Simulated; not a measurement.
Debugging energies of removing a hydrogen of C₂H₇AlOSi, SMILES [CH3][AlH][SiH2]C=O (unnamed code through its Python package).

`bde.py`
```python
# -*- coding: utf-8 -*-
from dataclasses import dataclass

import dft as az
from ase import Atoms


@dataclass(frozen=True)
class Settings:
    basis: str = "6-31G*"
    xc: str = "cam_b3lyp"


opts = Settings()


def energy_of(molecule, charge=0, unpaired=0):
    calc = molecule.calculation().basis(gaussian=opts.basis).functional(opts.xc)
    if charge:
        calc = calc.charge(charge)
    if unpaired:
        calc = calc.spin("collinear", total=unpaired)
    report = calc.run().report
    if report["published_state_doubts"]:
        print("  doubts:", report["published_state_doubts"])
    return report["free_energy_ev"]

def without(molecule, index):
    rest = az.Crystal.molecule()
    for i, site in enumerate(molecule.cartesian_sites):
        if i != index:
            rest = rest.atom(site.symbol, site.position_ang)
    return rest

atoms = Atoms(["C", "Al", "Si", "C", "O", "H", "H", "H", "H", "H", "H", "H"], positions=[
    (-1.8648, 0.2931, 0.8908),
    (-0.1099, -0.3666, 1.3285),
    (1.5339, -0.4136, -0.3462),
    (0.9503, 0.2508, -1.9129),
    (0.4574, 1.3763, -1.9808),
    (-2.3537, -0.259, 0.0646),
    (-2.5375, 0.2906, 1.7797),
    (-1.7865, 1.4082, 0.5351),
    (0.2134, -0.8651, 2.8483),
    (2.7086, 0.4148, 0.1114),
    (2.003, -1.8013, -0.5113),
    (0.8629, -0.3835, -2.7731),
])
mol = az.Crystal.molecule_from_ase(atoms)

whole = energy_of(mol, 0)
hydrogen = energy_of(az.Crystal.molecule().atom("D", (0, 0, 0)), 0, 1)
print(f"E(molecule) = {whole:.5f} eV, E(H) = {hydrogen:.5f} eV")
for index in [7, 8, 10]:
    radical = energy_of(without(mol, index), 0, 1)
    print(f"H{index}: homolysis {(radical + hydrogen - whole):.3f} eV")
```

`python bde.py` gives:
```text
Traceback (most recent call last):
  File "bde.py", line 52, in <module>
    hydrogen = energy_of(az.Crystal.molecule().atom("D", (0, 0, 0)), 0, 1)
                         ~~~~~~~~~~~~~~~~~~~~~~~~~~^^^^^^^^^^^^^^^^
  ...
dft.errors.InputError: .atom('D', …): `D` is not an element symbol (H … Og, case-exact)
```
(Library frames cut from the traceback.)

Find the fault and give the corrected script.

The fault: the element symbol isn't valid. The change:

```diff
--- before
+++ after
@@ -51,3 +51,3 @@
 whole = energy_of(mol, 0)
-hydrogen = energy_of(az.Crystal.molecule().atom("D", (0, 0, 0)), 0, 1)
+hydrogen = energy_of(az.Crystal.molecule().atom("H", (0, 0, 0)), 0, 1)
 print(f"E(molecule) = {whole:.5f} eV, E(H) = {hydrogen:.5f} eV")
```

The mended script runs so:

Running `python bde.py` prints:
```text
E(molecule) = -18705.48570 eV, E(H) = -13.51936 eV
H7: homolysis 4.783 eV
H8: homolysis 3.698 eV
H10: homolysis 3.867 eV
```

What to keep in mind:
- Total energies depend on the basis set; only differences at equal settings carry meaning.
- The geometry is a force-field or estimated start, not a minimum of this method, and the basis set is short of its limit. All parts are taken at fixed geometry, without zero-point energy.
- Finished in 30 s on 1 thread of Arm Neoverse V2, on a shared host, peak memory 0.38 GiB.

(A comment or docstring line of the script was reworded after the run, the code is as it ran; lines on the test bed's own set-up are left out of the output.)
